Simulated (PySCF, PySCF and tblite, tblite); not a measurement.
# C₁₇H₁₇NS₂: conformers and averaged spectra, part 2 of 2

PySCF and tblite. Atoms count from 0. Earlier steps stand in the parts before.

## 4. Shieldings, conformer 1: PBE0/6-31G*

Job settings and geometry (Å):

```
{"job": {"xc": "PBE0", "basis": "6-31G*", "kind": "nmr", "pop": true}, "charge": 0, "multiplicity": 1}
C      6.783736    -0.906791    -0.791612
C      5.328353    -0.664342    -0.547674
C      4.343395    -1.392039    -1.210032
C      3.013285    -1.118823    -0.967902
C      2.685376    -0.109096    -0.056629
C      1.317747     0.233326     0.246389
C      0.873439     1.193335     1.117005
C     -0.523418     1.299334     1.204755
C     -1.179089     2.292527     2.104679
C     -1.179089     0.398118     0.380126
C     -2.580115     0.195420     0.190395
S     -3.743823     1.157021     1.080935
C     -5.079527     0.348623     0.336534
C     -6.477675     0.714401     0.684006
C     -4.640104    -0.594937    -0.537376
C     -3.234676    -0.697832    -0.635233
C     -2.586328    -1.682452    -1.548387
S     -0.022760    -0.574040    -0.497863
N      3.627431     0.589556     0.583214
C      4.891164     0.315018     0.340502
H      7.369055    -0.663752     0.092200
H      6.961905    -1.945045    -1.063322
H      7.134337    -0.278482    -1.611499
H      4.622367    -2.169173    -1.908566
H      2.229472    -1.669841    -1.466041
H      1.558049     1.803995     1.676878
H     -1.805351     2.980572     1.537195
H     -0.419755     2.865363     2.630644
H     -1.812707     1.795865     2.839159
H     -6.661563     1.769735     0.483638
H     -6.669299     0.539263     1.742684
H     -7.173587     0.118039     0.098562
H     -5.307679    -1.215583    -1.109859
H     -1.965166    -2.382073    -0.989375
H     -3.347906    -2.243779    -2.083931
H     -1.947642    -1.179065    -2.273838
H      5.606236     0.914056     0.891957
```

Log:

```text
coarse grid: 33312 points
cycle   1  E = -1508.1246334014  dE =  3.951e+00  |g| = 5.969e-01  |ddm| = 6.618e+00
cycle   2  E = -1508.0955769222  dE =  2.906e-02  |g| = 6.935e-01  |ddm| = 1.546e+00
cycle   3  E = -1508.2170657460  dE = -1.215e-01  |g| = 1.623e-01  |ddm| = 1.003e+00
cycle   4  E = -1508.2237137933  dE = -6.648e-03  |g| = 5.065e-02  |ddm| = 2.514e-01
cycle   5  E = -1508.2242424870  dE = -5.287e-04  |g| = 2.352e-02  |ddm| = 7.911e-02
cycle   6  E = -1508.2243868117  dE = -1.443e-04  |g| = 7.762e-03  |ddm| = 3.697e-02
cycle   7  E = -1508.2244016174  dE = -1.481e-05  |g| = 2.406e-03  |ddm| = 1.097e-02
cycle   8  E = -1508.2244030695  dE = -1.452e-06  |g| = 7.110e-04  |ddm| = 3.355e-03
final grid: 316344 points
cycle   9  E = -1508.0262936100  dE = -6.757e-05  |g| = 1.470e-02  |ddm| = 6.749e-02
cycle  10  E = -1508.0262499619  dE =  4.365e-05  |g| = 1.911e-02  |ddm| = 4.334e-02
cycle  11  E = -1508.0263526736  dE = -1.027e-04  |g| = 3.178e-03  |ddm| = 2.847e-02
cycle  12  E = -1508.0263554673  dE = -2.794e-06  |g| = 6.454e-04  |ddm| = 4.594e-03
cycle  13  E = -1508.0263555631  dE = -9.589e-08  |g| = 2.572e-04  |ddm| = 1.030e-03
cycle  14  E = -1508.0263555781  dE = -1.500e-08  |g| = 1.031e-04  |ddm| = 3.982e-04
cycle  15  E = -1508.0263555807  dE = -2.511e-09  |g| = 3.795e-05  |ddm| = 1.515e-04
cycle  16  E = -1508.0263555810  dE = -3.533e-10  |g| = 1.018e-05  |ddm| = 5.468e-05
converged SCF energy = -1508.0263555810

GIAO shielding tensors (ppm)
atom      isotropic    diamagn.    paramagn.     s11        s22        s33       span
  0 C      176.234     246.523     -70.289    160.020    172.019    196.664     36.644
  1 C       72.563     253.540    -180.977    -16.497     47.582    186.604    203.101
  2 C       65.402     258.436    -193.034    -30.086     51.196    175.095    205.181
  3 C       82.434     272.165    -189.731     -7.539     78.201    176.641    184.181
  4 C       52.446     251.666    -199.220    -30.678     32.105    155.911    186.589
  5 C       57.485     272.184    -214.699     -4.435     50.503    126.386    130.822
  6 C       69.893     264.977    -195.084      6.127     58.500    145.051    138.925
  7 C       69.401     255.532    -186.131     20.158     40.585    147.459    127.302
  8 C      175.760     254.404     -78.644    169.223    171.250    186.807     17.585
  9 C       62.739     273.864    -211.125      3.622     52.124    132.472    128.850
 10 C       64.121     262.256    -198.135      4.145     55.555    132.664    128.519
 11 S      330.781    1063.840    -733.059    216.153    368.167    408.023    191.870
 12 C       59.011     271.399    -212.388    -16.579     49.689    143.923    160.502
 13 C      178.806     245.660     -66.854    166.621    171.307    198.490     31.869
 14 C       71.994     260.992    -188.998      6.549     79.407    130.027    123.478
 15 C       70.193     252.814    -182.620     18.797     43.679    148.104    129.306
 16 C      175.532     260.509     -84.977    169.636    170.657    186.302     16.666
 17 S      357.553    1071.029    -713.477    274.110    395.844    402.705    128.595
 18 N      -34.764     331.520    -366.285   -305.653    -95.346    296.706    602.360
 19 C       52.461     254.899    -202.438    -40.397     54.198    143.582    183.979
 20 H       30.158      24.665       5.493     25.319     29.683     35.473     10.154
 21 H       30.303      24.742       5.561     25.357     30.193     35.360     10.004
 22 H       29.928      24.800       5.128     26.795     27.191     35.799      9.004
 23 H       24.984      30.239      -5.254     21.177     24.057     29.720      8.543
 24 H       25.014      39.995     -14.980     18.671     23.640     32.733     14.062
 25 H       24.394      35.121     -10.727     18.715     25.777     28.690      9.975
 26 H       29.888      32.155      -2.267     24.483     30.814     34.366      9.883
 27 H       29.790      31.269      -1.479     22.914     30.409     36.045     13.131
 28 H       29.878      32.134      -2.257     24.419     30.869     34.344      9.924
 29 H       29.837      26.550       3.287     24.566     28.893     36.052     11.486
 30 H       29.828      26.488       3.341     24.680     28.703     36.102     11.423
 31 H       30.021      24.458       5.563     24.682     29.472     35.910     11.228
 32 H       25.840      30.775      -4.935     21.813     26.501     29.206      7.394
 33 H       29.837      36.510      -6.673     24.489     30.723     34.298      9.809
 34 H       29.900      33.013      -3.114     23.186     30.494     36.020     12.834
 35 H       29.825      36.585      -6.760     24.455     30.824     34.196      9.741
 36 H       23.780      28.883      -5.103     19.191     23.612     28.536      9.345
```

Run time: 2.8 min. Hardware: 1 thread of Arm Neoverse V2, shared host; peak memory 2.2 GiB.

Key values: HOMO -5.12 eV, LUMO -1.30 eV; dipole 1.62 D.

## 5. Shieldings, conformer 2: PBE0/6-31G*

Job settings and geometry (Å):

```
{"job": {"xc": "PBE0", "basis": "6-31G*", "kind": "nmr", "pop": false}, "charge": 0, "multiplicity": 1}
C     -6.584617    -0.633710    -1.438712
C     -5.219982    -0.306944    -0.921718
C     -5.042807     0.471786     0.219964
C     -3.770470     0.739663     0.679669
C     -2.679039     0.213470    -0.021956
C     -1.312025     0.430135     0.375660
C     -0.784424     1.116086     1.438703
C      0.617783     1.100660     1.496088
C      1.363177     1.795629     2.586805
C      1.183105     0.385624     0.449830
C      2.562774     0.144480     0.167891
S      3.811999     0.770832     1.226088
C      5.069710     0.087472     0.255021
C      6.497605     0.264215     0.628674
C      4.544586    -0.575424    -0.808928
C      3.133453    -0.555229    -0.877445
C      2.395275    -1.230726    -1.982681
S     -0.059044    -0.261022    -0.594634
N     -2.847087    -0.529679    -1.117733
C     -4.066890    -0.775035    -1.544307
H     -7.223523     0.247600    -1.420847
H     -6.531809    -1.012584    -2.456392
H     -7.049102    -1.396258    -0.812353
H     -5.904633     0.865810     0.741425
H     -3.617077     1.343198     1.560096
H     -1.385458     1.625509     2.171579
H      0.660745     2.274673     3.264478
H      2.029598     2.556495     2.181519
H      1.970054     1.091593     3.155470
H      6.696588    -0.171486     1.607818
H      6.754295     1.322283     0.678013
H      7.136078    -0.219013    -0.107155
H      5.153534    -1.076111    -1.541972
H      1.782354    -0.518721    -2.534596
H      3.101862    -1.690514    -2.669281
H      1.731716    -2.002479    -1.593647
H     -4.130218    -1.381872    -2.439500
```

Log:

```text
coarse grid: 33312 points
cycle   1  E = -1508.1290974066  dE =  3.952e+00  |g| = 5.851e-01  |ddm| = 6.619e+00
cycle   2  E = -1508.1158106258  dE =  1.329e-02  |g| = 6.425e-01  |ddm| = 1.437e+00
cycle   3  E = -1508.2195112245  dE = -1.037e-01  |g| = 1.468e-01  |ddm| = 8.848e-01
cycle   4  E = -1508.2249224895  dE = -5.411e-03  |g| = 4.956e-02  |ddm| = 2.396e-01
cycle   5  E = -1508.2254222052  dE = -4.997e-04  |g| = 2.403e-02  |ddm| = 8.093e-02
cycle   6  E = -1508.2255715921  dE = -1.494e-04  |g| = 7.391e-03  |ddm| = 3.822e-02
cycle   7  E = -1508.2255854349  dE = -1.384e-05  |g| = 2.090e-03  |ddm| = 1.004e-02
cycle   8  E = -1508.2255864579  dE = -1.023e-06  |g| = 6.789e-04  |ddm| = 2.984e-03
final grid: 316344 points
cycle   9  E = -1508.0278385279  dE = -6.633e-05  |g| = 1.430e-02  |ddm| = 6.009e-02
cycle  10  E = -1508.0278019178  dE =  3.661e-05  |g| = 1.813e-02  |ddm| = 4.150e-02
cycle  11  E = -1508.0278953635  dE = -9.345e-05  |g| = 2.731e-03  |ddm| = 2.705e-02
cycle  12  E = -1508.0278974575  dE = -2.094e-06  |g| = 6.711e-04  |ddm| = 4.335e-03
cycle  13  E = -1508.0278975616  dE = -1.041e-07  |g| = 2.772e-04  |ddm| = 1.082e-03
cycle  14  E = -1508.0278975801  dE = -1.843e-08  |g| = 9.266e-05  |ddm| = 4.043e-04
cycle  15  E = -1508.0278975821  dE = -1.990e-09  |g| = 3.201e-05  |ddm| = 1.294e-04
cycle  16  E = -1508.0278975823  dE = -2.528e-10  |g| = 1.064e-05  |ddm| = 4.972e-05
converged SCF energy = -1508.0278975823

GIAO shielding tensors (ppm)
atom      isotropic    diamagn.    paramagn.     s11        s22        s33       span
  0 C      176.502     246.823     -70.320    161.056    171.626    196.824     35.768
  1 C       72.385     254.150    -181.765    -16.440     47.461    186.134    202.574
  2 C       65.389     256.004    -190.615    -30.397     49.330    177.235    207.632
  3 C       84.956     268.013    -183.058     -4.977     76.014    183.830    188.807
  4 C       52.937     250.992    -198.055    -30.296     32.456    156.651    186.947
  5 C       55.429     274.146    -218.716     -1.596     47.719    120.166    121.762
  6 C       75.075     265.417    -190.342     11.203     67.965    146.057    134.854
  7 C       70.050     254.852    -184.802     21.388     44.097    144.664    123.276
  8 C      175.524     254.222     -78.698    168.097    171.650    186.825     18.728
  9 C       60.355     274.464    -214.108      0.497     40.797    139.772    139.275
 10 C       64.007     262.277    -198.270      3.865     55.989    132.167    128.302
 11 S      332.696    1063.767    -731.071    218.357    367.975    411.755    193.398
 12 C       59.109     271.279    -212.170    -16.649     50.113    143.863    160.512
 13 C      178.779     245.716     -66.937    166.636    171.247    198.453     31.817
 14 C       71.821     260.976    -189.155      6.304     79.137    130.023    123.719
 15 C       68.996     252.819    -183.823     17.101     41.814    148.074    130.973
 16 C      175.245     260.456     -85.211    169.648    170.336    185.749     16.101
 17 S      335.397    1070.178    -734.781    259.841    362.990    383.360    123.518
 18 N      -34.629     336.921    -371.551   -284.113    -94.531    274.756    558.869
 19 C       52.814     257.206    -204.392    -39.182     55.835    141.789    180.970
 20 H       30.117      24.416       5.700     25.277     29.564     35.508     10.230
 21 H       30.337      25.784       4.554     25.544     30.030     35.439      9.896
 22 H       29.947      25.015       4.932     26.184     27.873     35.785      9.601
 23 H       24.899      26.755      -1.856     21.095     24.098     29.505      8.411
 24 H       24.901      35.260     -10.359     19.431     24.240     31.032     11.601
 25 H       25.205      35.804     -10.599     20.095     26.152     29.368      9.274
 26 H       29.927      31.123      -1.196     23.107     30.617     36.055     12.949
 27 H       29.866      31.887      -2.020     24.466     30.830     34.304      9.838
 28 H       29.853      32.135      -2.282     24.401     30.859     34.300      9.899
 29 H       29.838      26.601       3.238     24.671     28.757     36.087     11.416
 30 H       29.844      26.412       3.432     24.589     28.889     36.055     11.466
 31 H       30.028      24.561       5.468     24.692     29.473     35.920     11.229
 32 H       25.835      30.923      -5.088     21.819     26.473     29.212      7.393
 33 H       29.783      36.377      -6.594     24.427     30.762     34.160      9.734
 34 H       29.911      33.178      -3.267     23.180     30.529     36.025     12.846
 35 H       29.782      36.598      -6.816     24.390     30.684     34.272      9.882
 36 H       23.910      32.729      -8.819     19.290     23.670     28.769      9.479
```

Run time: 2.8 min. Hardware: 1 thread of Arm Neoverse V2, shared host; peak memory 2.1 GiB.

In short: HOMO -5.07 eV, LUMO -1.28 eV; dipole 1.25 D.

## 6. Averages: properties at PBE0/6-31G*

Job settings and geometry (Å):

```
{"job": {"study": "conf", "smiles": "Cc1ccc(-c2cc(C)c(-c3sc(C)cc3C)s2)nc1", "search": {"seed": 5732, "n_embed": 90, "ff_keep": 18, "window": 3.0, "nmax": 6, "temps": [250, 273.15, 298.15, 323.15, 373.15], "t_ref": 298.15, "order": 0.002}, "level": {"nmr": {"xc": "PBE0", "basis": "6-31G*"}}, "kind": "conf"}, "charge": 0, "multiplicity": 1}
C     -6.584617    -0.633710    -1.438712
C     -5.219982    -0.306944    -0.921718
C     -5.042807     0.471786     0.219964
C     -3.770470     0.739663     0.679669
C     -2.679039     0.213470    -0.021956
C     -1.312025     0.430135     0.375660
C     -0.784424     1.116086     1.438703
C      0.617783     1.100660     1.496088
C      1.363177     1.795629     2.586805
C      1.183105     0.385624     0.449830
C      2.562774     0.144480     0.167891
S      3.811999     0.770832     1.226088
C      5.069710     0.087472     0.255021
C      6.497605     0.264215     0.628674
C      4.544586    -0.575424    -0.808928
C      3.133453    -0.555229    -0.877445
C      2.395275    -1.230726    -1.982681
S     -0.059044    -0.261022    -0.594634
N     -2.847087    -0.529679    -1.117733
C     -4.066890    -0.775035    -1.544307
H     -7.223523     0.247600    -1.420847
H     -6.531809    -1.012584    -2.456392
H     -7.049102    -1.396258    -0.812353
H     -5.904633     0.865810     0.741425
H     -3.617077     1.343198     1.560096
H     -1.385458     1.625509     2.171579
H      0.660745     2.274673     3.264478
H      2.029598     2.556495     2.181519
H      1.970054     1.091593     3.155470
H      6.696588    -0.171486     1.607818
H      6.754295     1.322283     0.678013
H      7.136078    -0.219013    -0.107155
H      5.153534    -1.076111    -1.541972
H      1.782354    -0.518721    -2.534596
H      3.101862    -1.690514    -2.669281
H      1.731716    -2.002479    -1.593647
H     -4.130218    -1.381872    -2.439500
```

Log:

```text
conformer  sym    E(xTB)   E(DFT)   G(298.15 K)  weight  dipole/D
    1     C1      0.000    0.958    0.725   0.2272    1.619
    2     C1      0.800    0.000    0.000   0.7728    1.254

mean shielding (ppm) by class
class atoms           250 K   273.15 K   298.15 K   323.15 K   373.15 K
  0 C  0            176.455    176.448    176.441    176.435    176.425
  1 C  1             72.417     72.421     72.425      72.43     72.436
  2 C  2             65.391     65.392     65.392     65.392     65.393
  3 C  3             84.508     84.445     84.383     84.326     84.227
  4 C  4              52.85     52.838     52.825     52.814     52.795
  5 C  5             55.794     55.845     55.896     55.943     56.023
  6 C  6             74.155     74.026     73.898     73.781     73.578
  7 C  7             69.935     69.918     69.902     69.888     69.862
  8 C  8            175.566    175.572    175.578    175.583    175.592
  9 C  9             60.778     60.838     60.897     60.951     61.044
 10 C  10            64.027      64.03     64.033     64.036      64.04
 11 S  11           332.356    332.308    332.261    332.217    332.143
 12 C  12            59.092     59.089     59.087     59.084     59.081
 13 C  13           178.783    178.784    178.785    178.785    178.787
 14 C  14            71.852     71.856      71.86     71.864     71.871
 15 C  15            69.209     69.239     69.268     69.295     69.342
 16 C  16           175.296    175.303     175.31    175.316    175.328
 17 S  17           339.329    339.882    340.431    340.931    341.799
 18 N  18           -34.653    -34.657     -34.66    -34.663    -34.668
 19 C  19            52.751     52.742     52.734     52.726     52.712
 20 H  20,21,22      30.133     30.133     30.133     30.133     30.133
 21 H  23            24.915     24.917     24.919     24.921     24.924
 22 H  24            24.921     24.924     24.927     24.929     24.934
 23 H  25            25.061     25.041     25.021     25.002     24.971
 24 H  26,27,28      29.877     29.876     29.875     29.875     29.873
 25 H  29,30,31      29.902     29.902     29.902     29.902     29.901
 26 H  32            25.836     25.836     25.836     25.836     25.836
 27 H  33,34,35      29.831     29.831     29.832     29.833     29.834
 28 H  36            23.887     23.883      23.88     23.877     23.872
```

Hardware: 1 thread of Arm Neoverse V2, shared host.

The search (ETKDG and KDG, MMFF94s, GFN2-xTB) embedded 90 structures, kept 3 distinct ones after the force field and 2 after xTB; 2 were carried on (window 3.0 kcal/mol at the search's own energies). Energies: PBE0/6-31G* with D3(BJ).

The conformers at 298 K:

```tsv
no.	group	mirror pair	ΔE xTB	ΔE DFT	ΔG	weight (%)	μ (D)	N18–C4–C5–S17 (°)	S17–C9–C10–S11 (°)	A, B, C (GHz)
1	C1	no	0.00	0.96	0.72	22.7	1.62	180	179	0.96, 0.12, 0.11
2	C1	no	0.80	0.00	0.00	77.3	1.25	1	-179	0.93, 0.13, 0.11
```

Energies in kcal/mol. ΔG holds xTB vibrations and rotation, symmetry numbers and mirror pairs.

Weights (%) by temperature:

```tsv
no.	250 K	273 K	298 K	323 K	373 K
2	82.3	79.8	77.3	75.0	71.1
1	17.7	20.2	22.7	25.0	28.9
```

How the weights hang on the way they are made:

```tsv
scheme	2	1	mean μ (D)
DFT free energy	77	23	1.34
DFT energy, symmetry counted	83	17	1.31
DFT energy alone	83	17	1.31
xTB energy, symmetry counted	21	79	1.54
xTB free energy	15	85	1.56
lowest conformer only	100	0	1.25
equal weights	50	50	1.44
```

Shifts against references run at the same level (¹³C TMS 196.4, ¹⁵N NH3 261.4, ¹H TMS 32.41 ppm of shielding), by class of atoms, at 298 K:

```tsv
atoms	environment	no. 2	no. 1	average
C19	aromatic CH next to a ring nitrogen	143.6	143.9	143.7
C4	substituted aromatic carbon next to a ring nitrogen	143.5	143.9	143.6
C5	substituted aromatic carbon next to the ring sulfur	141.0	138.9	140.5
C12	substituted aromatic carbon next to the ring sulfur	137.3	137.4	137.3
C9	substituted aromatic carbon next to the ring sulfur	136.0	133.6	135.5
C10	substituted aromatic carbon next to the ring sulfur	132.4	132.3	132.4
C2	aromatic CH	131.0	131.0	131.0
C15	substituted aromatic carbon	127.4	126.2	127.1
C7	substituted aromatic carbon	126.3	127.0	126.5
C14	aromatic CH	124.6	124.4	124.5
C1	substituted aromatic carbon	124.0	123.8	124.0
C6	aromatic CH	121.3	126.5	122.5
C3	aromatic CH	111.4	114.0	112.0
C16	methyl carbon on an aromatic ring	21.1	20.9	21.1
C8	methyl carbon on an aromatic ring	20.9	20.6	20.8
C0	methyl carbon on an aromatic ring	19.9	20.2	19.9
C13	methyl carbon on an aromatic ring	17.6	17.6	17.6
H36	hydrogen on an aromatic CH next to a ring nitrogen	8.50	8.63	8.53
H23	hydrogen on an aromatic CH	7.51	7.43	7.49
H24	hydrogen on an aromatic CH	7.51	7.40	7.48
H25	hydrogen on an aromatic CH	7.21	8.02	7.39
H32	hydrogen on an aromatic CH	6.58	6.57	6.58
H33, H34, H35	hydrogen on a methyl carbon on an aromatic ring	2.59	2.56	2.58
H26, H27, H28	hydrogen on a methyl carbon on an aromatic ring	2.53	2.56	2.54
H29, H30, H31	hydrogen on a methyl carbon on an aromatic ring	2.51	2.52	2.51
H20, H21, H22	hydrogen on a methyl carbon on an aromatic ring	2.28	2.28	2.28
S11	aromatic ring sulfur	333 (σ)	331 (σ)	332 (σ)
S17	aromatic ring sulfur	335 (σ)	358 (σ)	340 (σ)
N18	pyridine-type ring nitrogen	296.1	296.2	296.1
```

Effective distances for nuclear Overhauser effects, ⟨r⁻⁶⟩^(−1/6) over all pairs of two classes (Å): H24···H25 2.43; H23···H24 2.48; H25···H26 2.81; H32···H33 2.82; H20···H36 2.83; H20···H23 2.89; H29···H32 2.99.

## 7. Summary of results

What follows sums up all 2 parts.

| quantity | value |
| --- | --- |
| conformers | 2; the first in weight is no. 2 (C1), 77 % at 298 K |
| root-mean-square dipole | 1.35 D |
| averaged ¹³C shifts (PBE0/6-31G*) | 143.7, 143.6, 140.5, 137.3, 135.5, 132.4, 131.0, 127.1, 126.5, 124.5, 124.0, 122.5 ppm and more |
| averaged ¹H shifts (PBE0/6-31G*) | 8.53, 7.49, 7.48, 7.39, 6.58, 2.58, 2.54, 2.51, 2.28 ppm |

In words: At 298 K conformer 2 holds 77 % of the ensemble (82 % at 250 K, 71 % at 373 K). xTB puts no. 1 lowest, DFT no. 2. Among conformers over 5 %, H25 differs by 0.81 ppm, while the average moves by 0.09 ppm from 250 to 373 K.
